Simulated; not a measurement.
# Ti2C: other elements on the same sites

An exercise on one series of results from a longer session: the logs are not shown, and one member is left open.

Method: DFT PBEsol, scalar-relativistic, plane waves, PAW.

## The starting structure

The structure is trigonal, space group R-3m (No. 166). The conventional cell has a = 3.053 Å, b = 3.053 Å, c = 14.318 Å, α = 90.00°, β = 90.00°, γ = 120.00°. Around Ti (site symmetry 3m) lie 3 C at 2.10 Å. Around C (site symmetry -3m) lie 6 Ti at 2.10 Å.

As a file:

```
CELL_PARAMETERS angstrom
1.52640 0.88127 4.77274
-1.52640 0.88127 4.77274
0.00000 -1.76254 4.77274
ATOMIC_POSITIONS crystal
Ti 0.24582 0.24582 0.24582
Ti 0.75418 0.75418 0.75418
C 0.50000 0.50000 0.50000
```

It goes back to an entry of the Materials Project, which need not be the stable form.

It is the result of an earlier relaxation at this level (volume 12.84 Å³/atom; gap on the mesh: none (metal)).

The first run:

The input, input.yaml:

```yaml
crystal:
  lattice:
    - [1.7630959092, 1.0179238978, 5.5128300169]
    - [-1.7630959092, 1.0179238978, 5.5128300169]
    - [0.0, -2.0358477955, 5.5128300169]
  atoms:
    - { symbol: Zr, position: [0.2458180105, 0.2458180105, 0.2458180105] }
    - { symbol: Zr, position: [0.7541819895, 0.7541819895, 0.7541819895] }
    - { symbol: Sn, position: [0.5, 0.5, 0.5] }
basis:
  ecutwfc: 420
kpoints:
  mp_grid: { grid: [6, 6, 6] }
hamiltonian:
  xc: pbesol
scf:
  occupations: { method: gaussian, width: 0.1 }
output:
  forces: true
  stress: true
  eigenvalues: true
```

Launch:

```bash
$ dft run input.yaml --threads 1 --pin off --max-ram 2560MiB --backend cpu --events-out ev --progress --plain --runs-dir out
```

Among the steps run: A first look at the start (Zr2Sn); A loose first relaxation (Zr2Sn); Full relaxation (Zr2Sn).

One table of the session follows, with a row left open; its other results are not shown here.

It belongs to the step «The crystals compared». Lengths are those of the vectors of the cell that was run:

| swap | volume (Å³/atom) | a (Å) | b (Å) | c (Å) |
| --- | --- | --- | --- | --- |
| none | 12.84 | 5.088 | 5.088 | 5.088 |
| Ti → Hf | 15.93 | 5.535 | 5.535 | 5.535 |
| Ti → Zr | 16.76 | 5.658 | 5.658 | 5.658 |
| C → Pb | 19.80 | 7.224 | 7.224 | 7.224 |
| Ti → Ir | 11.95 | 4.467 | 4.467 | 4.467 |
| C → Sn, Ti → Zr | ? | ? | ? | ? |

**Question.** Estimate the row for C → Sn, Ti → Zr.

As computed: volume (Å³/atom): 22.62; a (Å): 7.640; b (Å): 7.640; c (Å): 7.640. In the column «volume (Å³/atom)» it is the highest.

Lengths are those of the computed cell. Rows of earlier swaps come from the sessions before.

Wall times with 3 atoms in the input: PBEsol single point, 2 s; PBEsol cell relaxation (7 runs), 26 s to 2.8 min each. They ran on one thread of AMD EPYC 7R13 (Zen 3) or Intel Xeon 6975P-C (Granite Rapids). Each time covers all that its run computed. The hosts were shared, so the times are rough. The program was a development build.
